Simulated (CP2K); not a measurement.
**C2H2STe (SMILES SC#C[TeH]): GFN2-xTB**

What is the energy change on altering one bond length of C2H2STe at GFN2-xTB? 

The calculation is run with CP2K 2026.2.

2 further runs of the same task are left out: 2 set aside as unsound or not needed.

## (1) Starting point

C2H2STe: 6 atoms, total charge 0, spin state singlet. As SMILES, `SC#C[TeH]`. Geometry: a GFN2-xTB relaxation, a rough one for these elements and not checked as a minimum.

Bond lengths: S1–C2 1.700 Å, C2–C3 1.205 Å, C3–Te4 2.045 Å, S1–H5 1.337 Å, Te4–H6 1.646 Å. Angles: S1–C2–C3 177.4°, C2–C3–Te4 176.4°, C2–S1–H5 95.2°, C3–Te4–H6 89.9°.

## (2) Energy and forces at GFN2-xTB

File molecule.inp:

```
&GLOBAL
 PROJECT_NAME molecule
 RUN_TYPE ENERGY_FORCE
 PRINT_LEVEL MEDIUM
&END

&FORCE_EVAL
 METHOD QS
 &DFT
  CHARGE 0
  MULTIPLICITY 1
  &QS
   METHOD XTB
   EPS_DEFAULT 1.0E-10
   &XTB
    GFN_TYPE TBLITE
    &TBLITE
     METHOD GFN2
    &END
    CHECK_ATOMIC_CHARGES F
   &END
  &END
  &POISSON
   PERIODIC NONE
   POISSON_SOLVER ANALYTIC
  &END
  &SCF
   SCF_GUESS ATOMIC
   EPS_SCF 1.0E-07
   MAX_SCF 150
   ADDED_MOS 2
   &DIAGONALIZATION
    ALGORITHM STANDARD
   &END
   &MIXING
    METHOD DIRECT_P_MIXING
    ALPHA 0.4
   &END
   &SMEAR ON
    METHOD FERMI_DIRAC
    ELECTRONIC_TEMPERATURE [K] 300
   &END
  &END
  # extra output
  &PRINT
   &MOMENTS
    PERIODIC F
    REFERENCE COM
    MAX_MOMENT 1
   &END
   &MO ON
    ENERGIES T
    OCCUPATION_NUMBERS T
    NDIGITS 6
    &EACH
     QS_SCF 0
    &END
    ADD_LAST NUMERIC
   &END
   &HIRSHFELD OFF
   &END
  &END
 &END
 &SUBSYS
  # vacuum box
  &CELL
   ABC [angstrom] 13.3 10.2 10
   PERIODIC NONE
  &END
  &COORD
   S      2.414260     0.064610    -0.427930
   C      0.797820    -0.201050     0.024670
   C     -0.336140    -0.442180     0.352950
   Te    -2.214170    -0.944020     0.988760
   H      2.178710     1.227150    -1.044160
   H     -2.840490     0.295490     0.105710
  &END
  &TOPOLOGY
   &CENTER_COORDINATES
   &END
  &END
 &END
 # extra output
 &PRINT
  &FORCES ON
  &END
 &END
&END
```

Command:

```console
$ OMP_NUM_THREADS=1 cp2k.psmp -i molecule.inp -o molecule.out
```

Log:

```text
CP2K| version string:                                       CP2K version 2026.2
[...]
 GLOBAL| Method name                                                        CP2K
[...]
 GLOBAL| Run type                                                   ENERGY_FORCE
[...]
                             - Atoms:                                          6
[...]
                             - Spherical basis functions:                     28
[...]
 Number of electrons:                                                         22
[...]
  *** SCF run converged in    17 steps ***
[...]
  Fermi energy:                                                -0.27002707077278
[...]
 TB_DIPOLE| Moment [Debye]         -1.39466629       0.90390049      -0.30995472
 TB_DIPOLE| Derivative [a.u.]       0.00000000       0.00000000       0.00000000
[...]
 ENERGY| Total FORCE_EVAL ( QS ) energy [hartree]            -11.538913622167907
 FORCES| Atomic forces [hartree/bohr]
 FORCES|   Atom     x               y               z               |f|
 FORCES|      1 -8.27042793E-05 -4.34381774E-05 -2.06083252E-04   2.26267938E-04
 FORCES|      2  5.11594135E-04  1.48876017E-04 -1.56095634E-04   5.55210298E-04
 FORCES|      3 -2.81165628E-04 -3.37813027E-04 -5.87045125E-05   4.43416251E-04
 FORCES|      4 -4.95342720E-05  5.23238662E-04  1.08161481E-04   5.36592255E-04
 FORCES|      5 -3.91218737E-04 -2.50483226E-05  4.12293240E-04   5.68915841E-04
 FORCES|      6  2.93028781E-04 -2.65815152E-04 -9.95713224E-05   4.07968148E-04
 FORCES| Sum     4.78133158E-17 -5.89805982E-17 -7.72629573E-17
 FORCES| Total atomic force                                       1.08325383E-16
[...]
```

It took 1.1 s on 1 thread of AMD EPYC 7R43 (Zen 3), shared host; peak memory 0.18 GiB.

## (3) The distorted shape at the same level

File gas.inp:

```
&GLOBAL
   PROJECT_NAME gas
   RUN_TYPE ENERGY_FORCE
   PRINT_LEVEL MEDIUM
&END GLOBAL

&FORCE_EVAL
   METHOD Quickstep
   &DFT
      &QS
         METHOD XTB
         EPS_DEFAULT 1.0E-10
         &XTB
            GFN_TYPE TBLITE
            &TBLITE
               METHOD GFN2
            &END TBLITE
            CHECK_ATOMIC_CHARGES F
         &END XTB
      &END QS
      &POISSON
         PERIODIC NONE
         POISSON_SOLVER ANALYTIC
      &END POISSON
      &SCF
         SCF_GUESS ATOMIC
         EPS_SCF 1.0E-07
         MAX_SCF 150
         ADDED_MOS 2
         &DIAGONALIZATION
            ALGORITHM STANDARD
         &END DIAGONALIZATION
         &MIXING
            METHOD DIRECT_P_MIXING
            ALPHA 0.4
         &END MIXING
         &SMEAR ON
            METHOD FERMI_DIRAC
            ELECTRONIC_TEMPERATURE [K] 300
         &END SMEAR
      &END SCF
      &PRINT
         &MOMENTS
            PERIODIC F
            REFERENCE COM
            MAX_MOMENT 1
         &END MOMENTS
         &MO ON
            ENERGIES T
            OCCUPATION_NUMBERS T
            NDIGITS 6
            &EACH
               QS_SCF 0
            &END EACH
            ADD_LAST NUMERIC
         &END MO
         &HIRSHFELD OFF
         &END HIRSHFELD
      &END PRINT
   &END DFT
   &SUBSYS
      &CELL
         ABC 14.2 10.3 10.3
         PERIODIC NONE
      &END CELL
      &COORD
         S      3.384124     0.224006    -0.699490
         C      0.797820    -0.201050     0.024670
         C     -0.336140    -0.442180     0.352950
         Te    -2.214170    -0.944020     0.988760
         H      3.148574     1.386546    -1.315720
         H     -2.840490     0.295490     0.105710
      &END COORD
      &TOPOLOGY
         &CENTER_COORDINATES
         &END CENTER_COORDINATES
      &END TOPOLOGY
   &END SUBSYS
   &PRINT
      &FORCES ON
      &END FORCES
   &END PRINT
&END FORCE_EVAL
```

Command:

```console
$ OMP_NUM_THREADS=1 cp2k.psmp -i gas.inp -o gas.out
```

Log:

```text
CP2K| version string:                                       CP2K version 2026.2
[...]
 GLOBAL| Method name                                                        CP2K
[...]
 GLOBAL| Run type                                                   ENERGY_FORCE
[...]
                             - Atoms:                                          6
[...]
                             - Spherical basis functions:                     28
[...]
 Number of electrons:                                                         22
[...]
  *** SCF run converged in    77 steps ***
[...]
  Fermi energy:                                                -0.37086595151402
[...]
 TB_DIPOLE| Moment [Debye]         -2.75114741       0.72033683       0.01155913
 TB_DIPOLE| Derivative [a.u.]       0.00000000       0.00000000       0.00000000
[...]
 ENERGY| Total FORCE_EVAL ( QS ) energy [hartree]            -11.417412769531190
 FORCES| Atomic forces [hartree/bohr]
 FORCES|   Atom     x               y               z               |f|
 FORCES|      1 -4.61457209E-02 -6.66099665E-03  1.23142495E-02   4.82227869E-02
 FORCES|      2  2.47091244E-02  3.91276275E-03 -6.61422647E-03   2.58766020E-02
 FORCES|      3  2.64687482E-02  5.45480331E-03 -8.42243799E-03   2.83070128E-02
 FORCES|      4 -3.50122489E-03  5.24868982E-05  7.01848963E-04   3.57126344E-03
 FORCES|      5 -1.87251039E-03 -2.11487484E-03  1.55857966E-03   3.22616821E-03
 FORCES|      6  3.41583614E-04 -6.44181464E-04  4.61986366E-04   8.63180472E-04
 FORCES| Sum     6.72205347E-18  6.93889390E-17 -3.74049750E-17
 FORCES| Total atomic force                                       7.91147459E-17
[...]
```

It took 1.2 s on 1 thread of AMD EPYC 7R43 (Zen 3), shared host; peak memory 0.18 GiB.

## (4) Summary of results

Level: GFN2-xTB.

| quantity | value |
| --- | --- |
| first shape: total energy | -11.53891 Eh |
| first shape: dipole moment (from atomic charges alone) | 1.69 D |
| first shape: HOMO energy | -9.64 eV |
| first shape: LUMO energy | -6.45 eV |
| first shape: HOMO–LUMO gap | 3.19 eV |
| first shape: largest force on an atom | 0.029 eV/Å |
| distorted shape: total energy | -11.41741 Eh |
| distorted shape: dipole moment (from atomic charges alone) | 2.84 D |
| distorted shape: HOMO energy | -10.27 eV |
| distorted shape: LUMO energy | -9.91 eV |
| distorted shape: HOMO–LUMO gap | 0.35 eV |
| distorted shape: largest force on an atom | 2.480 eV/Å |
| energy change with the S1–C2 bond stretched from 1.700 to 2.719 Å | 3.306 eV |

In words: One bond (distorted shape) is far stretched, which a spin-restricted single reference describes badly. With the S1–C2 bond stretched from 1.700 to 2.719 Å the energy rises by 3.31 eV (319 kJ/mol). A restricted reference can't describe the breaking bond well at this length. The dipole (first shape) comes from point charges on the atoms alone, without atomic dipoles, so it is partial. The dipole (distorted shape) comes from point charges on the atoms alone, without atomic dipoles, so it is partial.
